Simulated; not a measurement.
A first try at an atomisation energy of BH5SSeSi, SMILES SB[SiH2][SeH], using the program, Python API.

Contents of `bh5ssesi.xyz`:
```text
9

S    -1.82830    1.12970    0.19060
B    -0.34930    0.72700   -0.82020
Si    0.93940   -0.48440   -0.09440
Se    0.06860   -2.49230    0.33490
H    -1.22400    2.25920    0.76490
H    -0.18270    1.21290   -1.89290
H     1.52810    0.07430    1.17650
H     2.10750   -0.64550   -1.05050
H    -0.97090   -1.82730    1.37400
```

`bh5ssesi_tae.py`
```python
"""Energy to split BH5SSeSi into its atoms."""

from collections import Counter

import dft as az


def energy_of(molecule, charge=0, unpaired=0):
    calc = (
        molecule.calculation()
        .basis(gaussian="def2-SVP")
        .functional("B3LYP")
    )
    if charge:
        calc = calc.charge(charge)
    if unpaired:
        calc = calc.spin("collinear", total=unpaired)
    report = calc.run(threads=1, pin="off").report()
    if report["published_state_doubts"]:
        print("  doubts:", report["published_state_doubts"])
    return report["free_energy_ev"]

mol = az.Crystal.molecule_from_extxyz("bh5ssesi.xyz")

# Hund ground states
unpaired = {"S": 2, "B": 1, "Si": 2, "Se": 2, "H": 1}
counts = Counter(site.symbol for site in mol.cartesian_sites)
atom_energy = {s: energy_of(az.Crystal.molecule().atom(s, (0, 0, 0)), 0, unpaired[s]) for s in counts}
whole = energy_of(mol, 0, 0)
for s, e in atom_energy.items():
    print(f"{s:2s} x{counts[s]}  {e:14.5f} eV")
print(f"BH5SSeSi: {whole:.5f} eV")
split = sum(counts[s] * e for s, e in atom_energy.items()) - whole
print(f"atomisation energy (no zero-point term): {96.485332 * split:.1f} kJ/mol, {split / sum(counts.values()):.3f} eV an atom")
```

Running `python bh5ssesi_tae.py` prints:
```text
Traceback (most recent call last):
  File "bh5ssesi_tae.py", line 28, in <module>
    atom_energy = {s: energy_of(az.Crystal.molecule().atom(s, (0, 0, 0)), 0, unpaired[s]) for s in counts}
                      ~~~~~~~~~^^^^^^^^^^^^^^^^^^^^^^^^^^^^^^^^^^^^^^^^^^^^^^^^^^^^^^^^^^
  File "bh5ssesi_tae.py", line 18, in energy_of
    report = calc.run(threads=1, pin="off").report()
TypeError: 'dict' object is not callable
```

What is wrong, and how is it mended?

The fault: report is a dict, not a method. Mended:

```diff
--- before
+++ after
@@ -17,3 +17,3 @@
         calc = calc.spin("collinear", total=unpaired)
-    report = calc.run(threads=1, pin="off").report()
+    report = calc.run(threads=1, pin="off").report
     if report["published_state_doubts"]:
```

The mended script runs so:

```console
$ python bh5ssesi_tae.py
S  x1    -10830.00002 eV
B  x1      -670.34352 eV
Si x1     -7872.08217 eV
Se x1    -65340.80100 eV
H  x5       -13.63995 eV
BH5SSeSi: -84807.80334 eV
atomisation energy (no zero-point term): 2545.0 kJ/mol, 2.931 eV an atom
```

Notes:
- Total energies depend on the basis set; only differences at equal settings carry meaning.
- The geometry is a force-field or estimated start, not a minimum of this method, and the basis set is short of its limit. All parts are taken at fixed geometry, without zero-point energy.
- b3lyp holds the VWN-RPA fit, as in Gaussian; the form of ORCA and Turbomole is b3lyp5.
- The spin-orbit lowering of heavy atoms is left out.
- Finished in 7.2 s on 1 thread of Arm Neoverse V1 (shared host), peak memory 0.29 GiB.
